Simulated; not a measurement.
# SrClBr: the cell at several levels of theory, part 2 of 3

The system is a free-standing Janus 2H monolayer of SrClBr, a generated structure that needn't be the ground state.

Plane waves. Earlier steps stand in the parts before.

## Step 3: r2SCAN: cell and atoms

The cell of step 2 is the starting point.

input.yaml

```yaml
crystal:
  lattice:
    - [4.2950301136, 0.0, 0.0]
    - [-2.1475150568, 3.7196051884, 0.0]
    - [0.0, 0.0, 31.41609736]
  atoms:
    - { symbol: Sr, position: [0.3333333333, 0.6666666667, 0.2890036693] }
    - { symbol: Cl, position: [0.6666666667, 0.3333333333, 0.3401835233] }
    - { symbol: Br, position: [0.6666666667, 0.3333333333, 0.230244827] }
  periodic: [true, true, false]
kpoints:
  mp_grid: { grid: [6, 6, 1] }
hamiltonian:
  xc: r2scan
scf:
  occupations: { method: fermi_dirac, width: 0.02 }
relax:
  f_tol: 0.005
  cell: {}
```

Launch:

```sh
> dft run input.yaml --threads 4 --pin off --max-ram 5529MiB --backend cpu --events-out ev --progress --plain --runs-dir out
```

Output:

```text
Warning: RAYON_NUM_THREADS=4 ignored (pool sized by the plan → 4); use --threads N
Engine: dft, x86_64-unknown-linux-gnu
Pseudopotentials: kind: paw
Pseudopotential: Sr, paw, valence charge 10, recommended cutoff 500 eV (meta_gga), Sr.paw
Pseudopotential: Cl, paw, valence charge 7, recommended cutoff 500 eV (meta_gga), Cl.paw
Pseudopotential: Br, paw, valence charge 7, recommended cutoff 500 eV (meta_gga), Br.paw
Functional definition: r2SCAN
  parameter k0 = 0.174
  parameter k1 = 0.065
  parameter a1 = 4.9479
  exchange = r2scan_x(k0 = k0, k1 = k1, a1 = a1)
  correlation = r2scan_c
Crystal: 3 atoms, lattice volume = 501.898 Å³
Basis set: ecut = 500 eV, 12721 PW (Γ), exchange–correlation on 128×128×960 points (64 copies of the dense FFT grid, shifted against one another)
Bands: 16, of which v1, the nominal top of the filled ones, is band 12 counted from 1 (11 counted from 0)
Symmetry: 6 space group operations
Space group: P3m1 (ITA 156), of the structure as read, at distance tolerance 7.9e-5 Å
k-points: 7 of 36 (time reversal used)
Non-local potential: Sr, projectors of the file, l = 0: 3, l = 1: 2, l = 2: 2
Non-local potential: Cl, projectors of the file, l = 0: 2, l = 1: 2, l = 2: 2
Non-local potential: Br, projectors of the file, l = 0: 2, l = 1: 2, l = 2: 2
PAW form: soft (Blöchl's): semilocal exchange-correlation on the pseudo side does not see the compensation charge
PAW frozen core: Sr, regenerated for the run's functional (the file was generated under x = pbe(κ = 0.804, μ = 0.2195149727645171), c = pbe(β = 0.06672455060314922))
PAW frozen core: Cl, regenerated for the run's functional (the file was generated under x = pbe(κ = 0.804, μ = 0.2195149727645171), c = pbe(β = 0.06672455060314922))
PAW frozen core: Br, regenerated for the run's functional (the file was generated under x = pbe(κ = 0.804, μ = 0.2195149727645171), c = pbe(β = 0.06672455060314922))
PAW one-centre angular grid: Sr, 302 points (default); XC on 160 Gauss nodes
PAW one-centre angular grid: Cl, 302 points (default); XC on 160 Gauss nodes
PAW one-centre angular grid: Br, 302 points (default); XC on 160 Gauss nodes
Initial density: superposition of atomic densities (neutral atoms: chi_scale 0, normalization atom), corrected by the library's trained network
Initial wavefunctions: pseudopotential atomic-orbital guess
Functional: x = r2scan, c = r2scan; τ floored in thin density (d = 2e-4 eV/Å³)
SCF iter   1: F=—  HF=-7438.693839 eV  |F-HF|=—  |Δ(HF+E_count)|=         —  Δρ=1.41e-3  dr2=9.32e-3  dr2_τ=1.05e-2  ethr=1.77e-3  ⟨swp⟩=22.4  Hψ=1522  notcnv=0
preconditioner: auto → none  [insulator: Δε(μ)=5.185 eV  Ē_g=14.282 eV  σ=0.020 eV  W_gap=1.00  n_scr=16 (ndim 8)  ℏωp=7.8 eV  f_vac=0.772  D(μ)=0.00/eV (n_scr^D=0)  ε∞_Penn≈1.3]
SCF iter   2: F=—  HF=-7438.748537 eV  |F-HF|=—  |Δ(HF+E_count)|=   5.47e-2  Δρ=7.34e-4  dr2=1.78e-3  dr2_τ=2.27e-4  ethr=3.88e-5  ⟨swp⟩=5.9  Hψ=398  notcnv=0
SCF iter   3: F=—  HF=-7438.749324 eV  |F-HF|=—  |Δ(HF+E_count)|=   7.87e-4  Δρ=3.44e-4  dr2=7.20e-4  dr2_τ=3.61e-5  ethr=7.41e-6  ⟨swp⟩=3.9  Hψ=265  notcnv=0
SCF iter   4: F=—  HF=-7438.749552 eV  |F-HF|=—  |Δ(HF+E_count)|=   2.28e-4  Δρ=9.82e-5  dr2=6.29e-5  dr2_τ=3.81e-6  ethr=3.00e-6  ⟨swp⟩=3.0  Hψ=215  notcnv=0
SCF iter   5: F=—  HF=-7438.749672 eV  |F-HF|=—  |Δ(HF+E_count)|=   1.20e-4  Δρ=2.25e-5  dr2=4.00e-6  dr2_τ=4.69e-7  ethr=2.62e-7  ⟨swp⟩=3.3  Hψ=240  notcnv=0
SCF iter   6: F=—  HF=-7438.749675 eV  |F-HF|=—  |Δ(HF+E_count)|=   2.42e-6  Δρ=7.85e-6  dr2=2.40e-7  dr2_τ=2.74e-8  ethr=1.67e-8  ⟨swp⟩=2.1  Hψ=197  notcnv=0
SCF iter   7: F=-7438.749675 eV  HF=-7438.749675 eV  |F-HF|=3.42e-8  |Δ(HF+E_count)|=   1.71e-7  Δρ=2.36e-6  dr2=1.77e-8  dr2_τ=1.93e-9  ethr=4.17e-10  ⟨swp⟩=7.4  Hψ=580  notcnv=0
SCF 1 converged in 7 iterations: F = -7438.749675 eV  dr2 = 1.77e-8
relax step   1: F+E_penalty+E_count = -7438.74967486 eV  Δ(F+E_penalty+E_count) = +0.000e0 eV  max|allowed force component| = 6.042e-2 eV/Å  Δτ_max = 0.0000 Å  P = -0.304 N/m  Ω = 501.898 Å³  fix = [c, alpha, beta]  reactions: c +0.000 N/m  (7 SCF iters, dr2 threshold 1.00e-7 eV, accepted)
Crystal: 3 atoms, lattice volume = 499.013 Å³
Basis set: ecut = 500 eV, 12673 PW (Γ), exchange–correlation on 128×128×960 points (64 copies of the dense FFT grid, shifted against one another)
Initial density: handed on by an earlier stage of this run
Initial wavefunctions: those handed on with the density
iter 1 solved again at ethr=2.12e-6 eV; its pass at ethr=3.10e-3 eV (dr2=5.09e-4 eV) is discarded
SCF iter   1: F=—  HF=-7438.750378 eV  |F-HF|=—  |Δ(HF+E_count)|=         —  Δρ=1.44e-4  dr2=4.91e-4  dr2_τ=1.29e-3  ethr=2.12e-6  ⟨swp⟩=3.7  Hψ=1080  notcnv=0
preconditioner: auto → none  [insulator: Δε(μ)=5.068 eV  Ē_g=14.234 eV  σ=0.020 eV  W_gap=1.00  n_scr=16 (ndim 8)  ℏωp=7.8 eV  f_vac=0.773  D(μ)=0.00/eV (n_scr^D=0)  ε∞_Penn≈1.3]
SCF iter   2: F=—  HF=-7438.751264 eV  |F-HF|=—  |Δ(HF+E_count)|=   8.86e-4  Δρ=8.18e-5  dr2=9.35e-5  dr2_τ=4.88e-6  ethr=2.05e-6  ⟨swp⟩=3.9  Hψ=280  notcnv=0
SCF iter   3: F=—  HF=-7438.751333 eV  |F-HF|=—  |Δ(HF+E_count)|=   6.90e-5  Δρ=3.50e-5  dr2=6.39e-6  dr2_τ=3.12e-7  ethr=3.90e-7  ⟨swp⟩=3.1  Hψ=171  notcnv=0
SCF iter   4: F=—  HF=-7438.751334 eV  |F-HF|=—  |Δ(HF+E_count)|=   1.32e-6  Δρ=1.44e-5  dr2=1.39e-6  dr2_τ=6.17e-8  ethr=2.66e-8  ⟨swp⟩=3.1  Hψ=197  notcnv=0
SCF iter   5: F=-7438.751335 eV  HF=-7438.751335 eV  |F-HF|=2.14e-8  |Δ(HF+E_count)|=   3.12e-7  Δρ=3.33e-6  dr2=6.36e-8  dr2_τ=4.17e-9  ethr=9.51e-10  ⟨swp⟩=5.3  Hψ=655  notcnv=0
SCF 2 converged in 5 iterations: F = -7438.751335 eV  dr2 = 6.36e-8
relax step   2: F+E_penalty+E_count = -7438.75133462 eV  Δ(F+E_penalty+E_count) = -1.660e-3 eV  max|allowed force component| = 9.268e-3 eV/Å  Δτ_max = 0.0076 Å  P = -0.145 N/m  Ω = 499.013 Å³  energy of the carried Pulay correction = +5.651e-5 eV  fix = [c, alpha, beta]  reactions: c -0.000 N/m  (5 SCF iters, dr2 threshold 2.28e-7 eV, accepted)
Crystal: 3 atoms, lattice volume = 495.708 Å³
Basis set: ecut = 500 eV, 12649 PW (Γ), exchange–correlation on 128×128×960 points (64 copies of the dense FFT grid, shifted against one another)
iter 1 solved again at ethr=9.71e-7 eV; its pass at ethr=3.10e-3 eV (dr2=2.33e-4 eV) is discarded
SCF iter   1: F=—  HF=-7438.750660 eV  |F-HF|=—  |Δ(HF+E_count)|=         —  Δρ=1.02e-4  dr2=1.88e-4  dr2_τ=6.25e-4  ethr=9.71e-7  ⟨swp⟩=4.7  Hψ=1176  notcnv=0  defer=1
preconditioner: auto → none  [insulator: Δε(μ)=5.084 eV  Ē_g=14.253 eV  σ=0.020 eV  W_gap=1.00  n_scr=16 (ndim 8)  ℏωp=7.8 eV  f_vac=0.773  D(μ)=0.00/eV (n_scr^D=0)  ε∞_Penn≈1.3]
SCF iter   2: F=—  HF=-7438.751846 eV  |F-HF|=—  |Δ(HF+E_count)|=   1.19e-3  Δρ=6.02e-5  dr2=4.06e-5  dr2_τ=2.37e-6  ethr=7.83e-7  ⟨swp⟩=2.9  Hψ=235  notcnv=0
SCF iter   3: F=—  HF=-7438.751843 eV  |F-HF|=—  |Δ(HF+E_count)|=   3.01e-6  Δρ=2.49e-5  dr2=4.19e-6  dr2_τ=1.52e-7  ethr=1.69e-7  ⟨swp⟩=2.9  Hψ=184  notcnv=0
SCF iter   4: F=—  HF=-7438.751934 eV  |F-HF|=—  |Δ(HF+E_count)|=   9.14e-5  Δρ=1.03e-5  dr2=1.83e-6  dr2_τ=4.24e-8  ethr=1.75e-8  ⟨swp⟩=2.9  Hψ=218  notcnv=0
SCF iter   5: F=—  HF=-7438.751934 eV  |F-HF|=—  |Δ(HF+E_count)|=   2.63e-7  Δρ=4.41e-6  dr2=9.49e-8  dr2_τ=5.21e-9  ethr=7.64e-9  ⟨swp⟩=2.7  Hψ=170  notcnv=0
SCF iter   6: F=—  HF=-7438.751934 eV  |F-HF|=—  |Δ(HF+E_count)|=   4.84e-8  Δρ=2.15e-6  dr2=4.07e-8  dr2_τ=5.81e-9  ethr=1.21e-10  ⟨swp⟩=7.7  Hψ=618  notcnv=0
SCF iter   7: F=-7438.751934 eV  HF=-7438.751934 eV  |F-HF|=1.26e-10  |Δ(HF+E_count)|=   9.72e-9  Δρ=6.78e-7  dr2=3.13e-9  dr2_τ=2.74e-10  ethr=1.21e-10  ⟨swp⟩=5.7  Hψ=462  notcnv=0
SCF 3 converged in 7 iterations: F = -7438.751934 eV  dr2 = 3.13e-9
relax step   3: F+E_penalty+E_count = -7438.75193402 eV  Δ(F+E_penalty+E_count) = -5.994e-4 eV  max|allowed force component| = 2.517e-2 eV/Å  Δτ_max = 0.0031 Å  P = -0.014 N/m  Ω = 495.708 Å³  energy of the carried Pulay correction = +1.216e-4 eV  fix = [c, alpha, beta]  reactions: c -0.000 N/m  (7 SCF iters, dr2 threshold 2.91e-8 eV, accepted)
Crystal: 3 atoms, lattice volume = 494.862 Å³
Basis set: ecut = 500 eV, 12625 PW (Γ), exchange–correlation on 128×128×960 points (64 copies of the dense FFT grid, shifted against one another)
iter 1 solved again at ethr=3.62e-7 eV; its pass at ethr=3.10e-3 eV (dr2=8.68e-5 eV) is discarded
SCF iter   1: F=—  HF=-7438.751575 eV  |F-HF|=—  |Δ(HF+E_count)|=         —  Δρ=6.90e-5  dr2=8.65e-5  dr2_τ=5.97e-4  ethr=3.62e-7  ⟨swp⟩=4.4  Hψ=1106  notcnv=0
preconditioner: auto → none  [insulator: Δε(μ)=5.086 eV  Ē_g=14.251 eV  σ=0.020 eV  W_gap=1.00  n_scr=16 (ndim 8)  ℏωp=7.8 eV  f_vac=0.772  D(μ)=0.00/eV (n_scr^D=0)  ε∞_Penn≈1.3]
SCF iter   2: F=—  HF=-7438.751959 eV  |F-HF|=—  |Δ(HF+E_count)|=   3.84e-4  Δρ=5.40e-5  dr2=2.95e-5  dr2_τ=1.70e-6  ethr=3.60e-7  ⟨swp⟩=2.0  Hψ=223  notcnv=0
SCF iter   3: F=—  HF=-7438.752032 eV  |F-HF|=—  |Δ(HF+E_count)|=   7.34e-5  Δρ=2.31e-5  dr2=2.22e-6  dr2_τ=8.13e-8  ethr=1.23e-7  ⟨swp⟩=3.0  Hψ=179  notcnv=0
SCF iter   4: F=—  HF=-7438.752032 eV  |F-HF|=—  |Δ(HF+E_count)|=   1.78e-8  Δρ=7.79e-6  dr2=3.12e-7  dr2_τ=4.21e-8  ethr=9.25e-9  ⟨swp⟩=2.9  Hψ=205  notcnv=0
SCF iter   5: F=-7438.752032 eV  HF=-7438.752032 eV  |F-HF|=1.21e-8  |Δ(HF+E_count)|=   2.05e-8  Δρ=3.06e-6  dr2=2.89e-8  dr2_τ=1.77e-9  ethr=1.65e-10  ⟨swp⟩=5.4  Hψ=687  notcnv=0
SCF 4 converged in 5 iterations: F = -7438.752032 eV  dr2 = 2.89e-8
relax step   4: F+E_penalty+E_count = -7438.75203239 eV  Δ(F+E_penalty+E_count) = -9.837e-5 eV  max|allowed force component| = 7.708e-3 eV/Å  Δτ_max = 0.0052 Å  P = -0.002 N/m  Ω = 494.862 Å³  energy of the carried Pulay correction = +1.384e-4 eV  fix = [c, alpha, beta]  reactions: c -0.000 N/m  (5 SCF iters, dr2 threshold 3.96e-8 eV, accepted)
Crystal: 3 atoms, lattice volume = 494.911 Å³
iter 1 solved again at ethr=2.22e-8 eV; its pass at ethr=3.10e-3 eV (dr2=5.32e-6 eV) is discarded
SCF iter   1: F=—  HF=-7438.751945 eV  |F-HF|=—  |Δ(HF+E_count)|=         —  Δρ=1.28e-5  dr2=5.35e-6  dr2_τ=2.77e-5  ethr=2.22e-8  ⟨swp⟩=4.7  Hψ=1024  notcnv=0
preconditioner: auto → none  [insulator: Δε(μ)=5.086 eV  Ē_g=14.246 eV  σ=0.020 eV  W_gap=1.00  n_scr=16 (ndim 8)  ℏωp=7.8 eV  f_vac=0.773  D(μ)=0.00/eV (n_scr^D=0)  ε∞_Penn≈1.3]
SCF iter   2: F=—  HF=-7438.751956 eV  |F-HF|=—  |Δ(HF+E_count)|=   1.08e-5  Δρ=1.23e-5  dr2=1.74e-6  dr2_τ=9.66e-8  ethr=2.22e-8  ⟨swp⟩=2.0  Hψ=200  notcnv=0
SCF iter   3: F=—  HF=-7438.752038 eV  |F-HF|=—  |Δ(HF+E_count)|=   8.16e-5  Δρ=4.33e-6  dr2=8.72e-8  dr2_τ=3.82e-9  ethr=7.23e-9  ⟨swp⟩=3.0  Hψ=205  notcnv=0
SCF iter   4: F=—  HF=-7438.752038 eV  |F-HF|=—  |Δ(HF+E_count)|=   1.35e-8  Δρ=1.50e-6  dr2=1.24e-8  dr2_τ=8.73e-10  ethr=3.63e-10  ⟨swp⟩=3.0  Hψ=210  notcnv=0
SCF iter   5: F=-7438.752038 eV  HF=-7438.752038 eV  |F-HF|=4.26e-10  |Δ(HF+E_count)|=  6.64e-11  Δρ=5.61e-7  dr2=8.73e-10  dr2_τ=6.80e-11  ethr=1.55e-11  ⟨swp⟩=7.3  Hψ=588  notcnv=0
SCF 5 converged in 5 iterations: F = -7438.752038 eV  dr2 = 8.73e-10
relax step   5: F+E_penalty+E_count = -7438.75203768 eV  Δ(F+E_penalty+E_count) = -5.287e-6 eV  max|allowed force component| = 9.846e-5 eV/Å  Δτ_max = 0.0010 Å  P = +0.000 N/m  Ω = 494.911 Å³  energy of the carried Pulay correction = +1.374e-4 eV  fix = [c, alpha, beta]  reactions: c +0.000 N/m  (5 SCF iters, dr2 threshold 3.71e-9 eV, accepted)
Initial wavefunctions: pseudopotential atomic-orbital guess (no wavefunctions were taken with the density)
iter 1 solved again at ethr=4.80e-6 eV; its pass at ethr=3.10e-3 eV (dr2=1.15e-3 eV) is discarded
SCF iter   1: F=—  HF=-7438.751797 eV  |F-HF|=—  |Δ(HF+E_count)|=         —  Δρ=7.05e-6  dr2=1.03e-7  dr2_τ=1.49e-7  ethr=4.80e-6  ⟨swp⟩=4.7  Hψ=1918  notcnv=0
eigensolver tolerance schedule: the retry pair's looser diagonalisation over-reported the residual by 11194.47 of it (diagonalisation noise at an unbounded share of the residual, at the tolerance the schedule requests for it); recorded, not acted on — ethr = c·dr2/N_el stays at c = 1.0e-1
preconditioner: auto → none  [insulator: Δε(μ)=5.086 eV  Ē_g=14.250 eV  σ=0.020 eV  W_gap=1.00  n_scr=16 (ndim 8)  ℏωp=7.8 eV  f_vac=0.773  D(μ)=0.00/eV (n_scr^D=0)  ε∞_Penn≈1.3]
SCF iter   2: F=—  HF=-7438.751907 eV  |F-HF|=—  |Δ(HF+E_count)|=   1.10e-4  Δρ=4.26e-6  dr2=1.43e-7  dr2_τ=2.04e-8  ethr=4.29e-10  ⟨swp⟩=6.0  Hψ=458  notcnv=0
SCF iter   3: F=—  HF=-7438.751907 eV  |F-HF|=—  |Δ(HF+E_count)|=   2.00e-8  Δρ=2.62e-6  dr2=1.69e-8  dr2_τ=6.52e-9  ethr=4.29e-10  ⟨swp⟩=2.0  Hψ=153  notcnv=0
SCF iter   4: F=—  HF=-7438.751907 eV  |F-HF|=—  |Δ(HF+E_count)|=   1.96e-8  Δρ=6.46e-7  dr2=4.76e-9  dr2_τ=5.73e-10  ethr=7.06e-11  ⟨swp⟩=3.1  Hψ=236  notcnv=0
SCF iter   5: F=—  HF=-7438.751907 eV  |F-HF|=—  |Δ(HF+E_count)|=  9.28e-11  Δρ=3.37e-7  dr2=1.63e-9  dr2_τ=2.18e-10  ethr=1.99e-11  ⟨swp⟩=2.6  Hψ=178  notcnv=0
SCF iter   6: F=—  HF=-7438.751907 eV  |F-HF|=—  |Δ(HF+E_count)|=  1.44e-10  Δρ=1.58e-7  dr2=2.55e-10  dr2_τ=2.69e-11  ethr=6.77e-12  ⟨swp⟩=2.7  Hψ=168  notcnv=0
SCF iter   7: F=-7438.751907 eV  HF=-7438.751907 eV  |F-HF|=1.18e-11  |Δ(HF+E_count)|=  4.18e-11  Δρ=4.35e-8  dr2=1.59e-11  dr2_τ=1.86e-12  ethr=1.00e-12  ⟨swp⟩=8.3  Hψ=871  notcnv=0
SCF 6 converged in 7 iterations: F = -7438.751907 eV  dr2 = 1.59e-11
relax step   6: F+E_penalty+E_count = -7438.75190728 eV  Δ(F+E_penalty+E_count) = +1.304e-4 eV  max|allowed force component| = 6.609e-5 eV/Å  Δτ_max = 0.0000 Å  P = +0.000 N/m  Ω = 494.911 Å³  fix = [c, alpha, beta]  reactions: c +0.000 N/m  stress off target by 2.53e-5 N/m on what of the cell is left free  SCF on the basis re-selected at this cell (its energy is not comparable with the rows above)  (7 SCF iters)
basis re-selected at this cell: Δ(F+E_penalty+E_count) = +1.304e-4 eV, ΔP = -0.000 N/m vs the last step (what re-selecting the basis moved, of the pressure what is left beyond the Pulay correction that the steps carried, after the strain that the cell walked since its last selection, with what the two solves' SCF thresholds leave and, on support functions, any second-order correction that the steps lacked; it is no measure of the basis error at this ecutwfc). This SCF's stress stands 2.53e-5 N/m from its target on what of the cell is left free (relax.cell.stress_2d_tol is 5.00e-2 N/m) and its largest allowed force component is 6.61e-5 eV/Å (relax.f_tol is 5.00e-3 eV/Å): within both
SCF converged after 7 iterations
Free energy (F): -7438.751907 eV
Harris-Foulkes:  -7438.751907 eV  (|F-HF|=1.18e-11)
Internal energy: -7438.751907 eV  (E = F + TS)
E sigma→0 (E₀):  -7438.751907 eV
Fermi energy:    -5.590302 eV
--- Per-component energies (eV) ---
  E_band       = -421.443711
  E_kinetic    = 540.634864
  E_local      = -21721.478323  (includes V_loc(G=0)·N_el)
  E_nonlocal   = 299.505387
  E_hartree    = 10456.620035
  E_xc         = -519.359264
  E_vxc        = -428.666825  (∫ρ·V_xc dr)
  E_paw        = -5652.375588  (= ΣΔE_a)
  E_vpaw       = -47.578334  (= ΣTr[D̂ρ^β])
  E_aug_tail   = 0.000036  (compensation charges beyond the density's cutoff)
  E_vtau       = 22.899219  (kinetic-family band-sum trace: ∫τ·v_τ [+ j·A + Jᵃ·Aᵃ] dr)
  E_ewald      = 9158.141582
  E_core_change = -0.440637  (= ΣΔE_core)
  E_smearing   = -0.000000  (= −TS)
  E_closure    = -0.000000  (closes the sum)
  Σ components = -7438.751907   (vs F -7438.751907, Δ=0.00e0)
--- Forces (eV/Å), atoms counted from 1 ---
  atom   1  Sr    -0.00000000    -0.00000000    -0.00006290
  atom   2  Cl     0.00000000    -0.00000000     0.00003322
  atom   3  Br     0.00000000    -0.00000000     0.00003926
  max |Σ_I F_I| component: 9.58e-6 eV/Å
--- 2D stress c σ (N/m, compression-positive) ---
        0.000025       0.000000       0.000000
        0.000000       0.000025       0.000000
        0.000000       0.000000       0.000000
  P = ½ c Tr σ = 0.0000 N/m
--- Relaxed structure (5 steps of the walk, 5 accepted, 1 SCFs on fresh bases) ---
  F+E_penalty+E_count = -7438.75190728 eV   max|allowed force component| = 6.609e-5 eV/Å   (the final SCF, on the basis selected at the relaxed cell)
  cell:  # Å, volume = 494.9108 Å³
    - [4.265029589316484, -2.2204848541640235e-18, -8.147309546525914e-129]
    - [-2.132514794658242, 3.6936239722403865, -1.2949378581246512e-129]
    - [-5.95936845995864e-128, -4.534358359320248e-128, 31.41609736]
  atoms:
    - { symbol: Sr, position: [0.33333333333333337, 0.6666666666666667, 0.28894533389232524] }
    - { symbol: Cl, position: [0.6666666666666667, 0.33333333333333337, 0.34017283290966904] }
    - { symbol: Br, position: [0.6666666666666667, 0.33333333333333337, 0.23031385279800587] }
```

Wall time 21 s (4 threads of Intel Xeon Platinum 8488C (Sapphire Rapids), shared host); peak memory 1.6 GiB.

The steps:

| step | energy change (meV/atom) | largest force (eV/Å) | area (Å²/atom) |
| --- | --- | --- | --- |
| 1 | 0.0 | 0.0604 | 5.325 |
| 2 | -0.6 | 0.0093 | 5.295 |
| 3 | -0.8 | 0.0252 | 5.260 |
| 4 | -0.8 | 0.0077 | 5.251 |
| 5 | -0.8 | 0.0001 | 5.251 |
| 6 | -0.7 | 0.0001 | 5.251 |

The table lists every geometry solved, with passes on a fresh basis, whose energies don't compare exactly with the rows above.

|  | before | after | change |
| --- | --- | --- | --- |
| a (Å) | 4.295 | 4.265 | -0.70 % |
| area (Å²/atom) | 5.325 | 5.251 | -1.39 % |
| shortest distance (Å) | 2.955 | 2.942 | -0.46 % |
| thickness (Å) | 3.454 | 3.451 | -0.003 Å |

[end of part 2 of 3]
